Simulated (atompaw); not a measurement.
# A PAW (atompaw) potential for Cu, from input to tests

Do these settings give a usable potential? It is generated, then checked for scattering, ghosts and hardness.

The numbers are computed with atompaw 4.2.0.5 (PBE, scalar-relativistic, spin-unpolarised reference atom).

## 1. Settings

The settings as typed:

| Quantity | Value |
| --- | --- |
| element | copper (Cu, Z = 29) |
| type | PAW |
| frozen core | [Ne] |
| valence charge | 19 |
| reference configuration | 3s2 3p6 3d10 4s1 4p0 |
| partial waves | 3s (bound): rc 1.20 bohr; 4s (bound): rc 1.45 bohr; 3p (bound): rc 1.15 bohr; 4p (bound, empty): rc 1.45 bohr; 3d (bound): rc 1.45 bohr; 3d channel at 2 Ry: rc 1.45 bohr |
| local potential | troulliermartins scheme with l = 3 at 0 Ry, radius 1.45 bohr |
| core correction | smooth core density matched at 0.95 bohr |
| augmentation charge | gaussian compensation charge, radius 1.10 bohr; PAW radius 1.45 bohr; waves and projectors: custom polynom2 7 10 vanderbiltortho |

An earlier all-electron run gives the scale for the radii.

All-electron outer shells of the reference configuration (PBE, scalar-relativistic, ld1.x):

| shell | level (eV) | outermost node (bohr) | outermost maximum (bohr) |
| --- | --- | --- | --- |
| 2s | -1062.47 | 0.07 | 0.20 |
| 2p | -916.98 | – | 0.16 |
| 3s | -114.70 | 0.29 | 0.61 |
| 3p | -72.14 | 0.26 | 0.62 |
| 3d | -5.04 | – | 0.60 |
| 4s | -4.61 | 0.89 | 2.27 |
| 4p | -0.70 | 0.97 | 3.65 |

## 2. Generation

The input, Cu.input:

```
Cu 29
GGA-PBE scalarrelativistic loggrid 1500 logderivrange -10 5 376
4 4 3 0 0 0
4 0 1
4 1 0
0 0 0
c
c
v
v
c
v
v
v
2
1.45 1.10 1.45 0.95
n
n
y
2
n
custom polynom2 7 10 vanderbiltortho gaussian
3 0 troulliermartins
1.20
1.45
1.15
1.45
1.45
1.45
PWSCFOUT
UPFDX 0.0125d0 UPFXMIN -7.d0 UPFZMESH 29.d0
END
```

Launch:

```console
$ atompaw < Cu.input > Cu.log
```

Output in the file Cu (summary file):

```text
 Completed calculations for Cu (AE)

 Exchange-correlation type: GGA, Perdew-Burke-Ernzerhof

 Radial integration grid is logarithmic 
 r0 =   2.8831811E-04 h =   8.3612251E-03   n =      1500 rmax =   8.0000000E+01

 Scalar relativistic calculation

 AEatom converged in  38 iterations
   nz     =  29.00
   delta  =       7.356348099159E-17

 All Electron Orbital energies:         
  n  l      occupancy      energy
  1  0      2.0000000E+00 -6.5054903E+02
  2  0      2.0000000E+00 -7.8090464E+01
  3  0      2.0000000E+00 -8.4306053E+00
  4  0      1.0000000E+00 -3.3883346E-01
  2  1      6.0000000E+00 -6.7396579E+01
  3  1      6.0000000E+00 -5.3024977E+00
  4  1      0.0000000E+00 -5.1232740E-02
  3  2      1.0000000E+01 -3.7034877E-01

 Total energy
   Total                    :    -3309.69835494030622

 ---
 Completed calculations for Cu (SC)

 Exchange-correlation type: GGA, Perdew-Burke-Ernzerhof

 Radial integration grid is logarithmic 
 r0 =   2.8831811E-04 h =   8.3612251E-03   n =      1500 rmax =   8.0000000E+01

 Scalar relativistic calculation

 SCatom converged in   1 iterations
   nz     =  29.00
   delta  =       6.677474238336E-17

 Valence Electron Orbital energies:         
  n  l      occupancy      energy
   3  0      2.0000000E+00 -8.4306053E+00
   4  0      1.0000000E+00 -3.3883346E-01
   3  1      6.0000000E+00 -5.3024977E+00
   4  1      0.0000000E+00 -5.1232740E-02
   3  2      1.0000000E+01 -3.7034877E-01

 Total energy
   Total                    :    -3309.69835494210110
   Valence                  :     -486.61144221567326

 PAW parameters: 
       lmax =            2
         rc =    1.4576209869395274     
        irc =         1021
   rc_shape =    1.1060801473847910     
    rc_vloc =    1.4576209869395274     
    rc_core =   0.95149388145802449     
   Vloc: Norm-conserving Troullier-Martins with l= 3;e=   0.0000E+00
   Projector type: improved polynomial pseudization + Vanderbilt ortho.
   Gaussian compensation charge shape with gausstol =   1.0000E-04

 Number of basis functions     6
 No.   n  nodes  l      Energy         Cp coeff         Occ
  1    3    2    0   -0.8430605E+01  0.4087322E+00  0.2000000E+01
  2    4    3    0   -0.3388335E+00  0.3854353E+01  0.1000000E+01
  3    3    1    1   -0.5302498E+01  0.1122736E+02  0.6000000E+01
  4    4    2    1   -0.5123274E-01 -0.5335757E+03  0.0000000E+00
  5    3    0    2   -0.3703488E+00  0.1570506E+01  0.1000000E+02
  6  999    1    2    0.2000000E+01 -0.1463057E+01  0.0000000E+00

 Eigenvalues of overlap operator (in the basis of projectors):
    1        1.20521098E+00
    2        1.71470008E+00
    3        4.63344438E+00
    4        1.97675652E+02
    5        9.69025946E+02
    6        8.06618729E+08

 Orbital leakage outside PAW augmentation regions
   orb  is_core?  %out_of_sphere
   1 0    T           0.00
   2 0    T           0.00
   3 0    F           1.41
   4 0    F          93.28
   2 1    T           0.00
   3 1    F           2.93
   4 1    F          98.79
   3 2    F          19.76

 Summary of PAW energies
   Total valence energy     :   -486.61242714867620
   Smooth energy            :    115.79113347490640
   One center               :   -602.40356062358262
   Smooth kinetic           :     43.66467417372590
   Vloc energy              :     -1.09804354986305
   Smooth exch-corr         :    -10.42694909812933
   One-center xc            :   -124.64028506227125
```

Wall time 3.7 s (1 thread of AMD EPYC 9R45, shared host).

Partial waves on a coarse radial grid (AE all-electron, PS pseudo):

```
r (bohr)    3s AE   3s PS
   0.056   0.1553  0.1433
   0.112  -0.5106  0.2831
   0.167  -0.7043  0.4139
   0.223  -0.4848  0.5376
   0.279  -0.0717  0.6497
   0.335   0.3670  0.7485
   0.390   0.7367  0.8313
   0.446   1.0180  0.9000
   0.502   1.2004  0.9523
   0.558   1.2963  0.9874
   0.613   1.3238  1.0047
   0.669   1.3018  1.0054
   0.725   1.2448  0.9898
   0.781   1.1659  0.9604
   0.837   1.0749  0.9197
   0.892   0.9804  0.8716
   0.948   0.8841  0.8164
   1.004   0.7910  0.7557
   1.060   0.7030  0.6897
   1.115   0.6230  0.6202
   1.171   0.5483  0.5483
   1.227   0.4807  0.4807
   1.283   0.4203  0.4203
   1.338   0.3672  0.3672
   1.394   0.3194  0.3194
   1.450   0.2772  0.2772
```

## 3. Does it scatter like the atom?

Taken from the files of the generation run. The phase is arctan(r·u′/u) with u = r·R, unwrapped, with energies in Ry. A pole is an energy at which the radial function vanishes at the test radius. The pseudo phase is shifted by a multiple of π to meet the all-electron one at the reference energy. Levels narrower than the energy grid can be missing from the poles. The last column is the largest difference on the grid between −1 and +1 Ry.

| channel | radius (bohr) | reference (Ry) | poles AE | poles PS | window around the reference with phases within 0.05 rad (Ry) | largest difference near zero (rad) |
| --- | --- | --- | --- | --- | --- | --- |
| s | 1.46 | -0.34 | -8.04 | -8.04 | below 3.0 | 0.002 |
| p | 1.46 | -0.05 | -4.73 | -4.73 | below 2.2 | 0.002 |
| d | 1.46 | -0.37 | 0.73 | 0.73 | the whole range | 0.001 |

Phases (rad) along the scan:

```
E (Ry)    p AE    p PS    d AE    d PS
-10.00   1.317   1.310   1.358   1.363
 -9.52   1.305   1.299   1.353   1.357
 -9.04   1.291   1.284   1.348   1.352
 -8.56   1.274   1.266   1.341   1.346
 -8.08   1.251   1.243   1.335   1.339
 -7.60   1.219   1.210   1.327   1.331
 -7.12   1.168   1.159   1.319   1.323
 -6.64   1.073   1.062   1.310   1.314
 -6.16   0.821   0.806   1.300   1.304
 -5.68  -0.334  -0.346   1.288   1.292
 -5.20  -1.347  -1.348   1.274   1.278
 -4.72  -1.573  -1.575   1.258   1.262
 -4.24  -1.664  -1.667   1.239   1.242
 -3.76  -1.717  -1.720   1.215   1.218
 -3.28  -1.754  -1.757   1.183   1.186
 -2.80  -1.784  -1.787   1.140   1.143
 -2.32  -1.811  -1.814   1.077   1.080
 -1.84  -1.837  -1.839   0.971   0.973
 -1.36  -1.863  -1.865   0.755   0.757
 -0.88  -1.891  -1.892   0.187   0.188
 -0.40  -1.921  -1.921  -0.827  -0.827
  0.08  -1.956  -1.956  -1.328  -1.328
  0.56  -1.996  -1.997  -1.527  -1.527
  1.04  -2.044  -2.048  -1.634  -1.634
  1.52  -2.104  -2.117  -1.705  -1.704
  2.00  -2.179  -2.214  -1.760  -1.760
  2.48  -2.278  -2.367  -1.808  -1.808
  2.96  -2.412  -2.635  -1.856  -1.855
  3.44  -2.595  -3.134  -1.905  -1.903
  3.92  -2.841  -3.804  -1.961  -1.957
  4.40  -3.147  -4.276  -2.027  -2.019
  4.88  -3.469  -4.535  -2.109  -2.094
```

## 4. Cutoff and ghost test in a Bessel basis

This step uses the generator's waves and projectors in a separate script. Basis: spherical Bessel functions vanishing at 20 bohr, q² up to the cutoff; potential fixed at the reference.

All-electron valence levels (Ry): 3s -8.4306, 4s -0.3388, 3p -5.3025, 4p -0.0512, 3d -0.3703. The lowest levels of each channel (Ry) by cutoff; the last column sums, over occupied levels, occupation times the distance from the level at 400 Ry. A positive value at high cutoff is not a bound level.

```
cutoff (Ry)     s #1     s #2     p #1     p #2     d #1    f #1  Σ f·Δε (mRy)
          8  -6.8144  -0.2752  -0.1533   0.0385   0.0629  0.1119       38506.9
         25  -8.4257  -0.3388  -5.2146  -0.0511  -0.3563  0.1119         661.0
         50  -8.4286  -0.3388  -5.2699  -0.0511  -0.3644  0.1119         242.9
        100  -8.4292  -0.3388  -5.2822  -0.0511  -0.3658  0.1119         153.6
        180  -8.4298  -0.3388  -5.2861  -0.0511  -0.3683  0.1119         103.4
        400  -8.4305  -0.3388  -5.3003  -0.0511  -0.3700  0.1119           0.0
```

The sum stays within 10 mRy only somewhere over 300 Ry and within 1 mRy only somewhere over 300 Ry. The sum leaves out empty levels, which can need more. Ghost test: no level below the all-electron spectrum of its channel (s, p, d, f tested).

## 5. Summary of results

```
                                                quantity                                      value
               cutoffs for 10 and 1 mRy, occupied levels                over 300 Ry and over 300 Ry
                                            bound ghosts                                 none found
largest phase difference near zero energy, channels read                                  0.002 rad
         lowest eigenvalue of the overlap (Bessel basis)                                  0.695 (p)
        share of valence orbitals outside the PAW sphere  3s 1 %, 4s 93 %, 3p 3 %, 4p 99 %, 3d 20 %
                                                UPF file                                    written
```

It counts as very hard, with over 300 Ry needed at the looser tolerance. The slowest occupied level is 3p: taken alone it needs over 300 Ry to come within 1 mRy, against 260 Ry for 3d. The Bessel-basis test finds no level below the valence levels. Near zero energy the phases of the channels with partial waves agree within 0.002 rad. These are tests on the free atom; a crystal test is still owed.
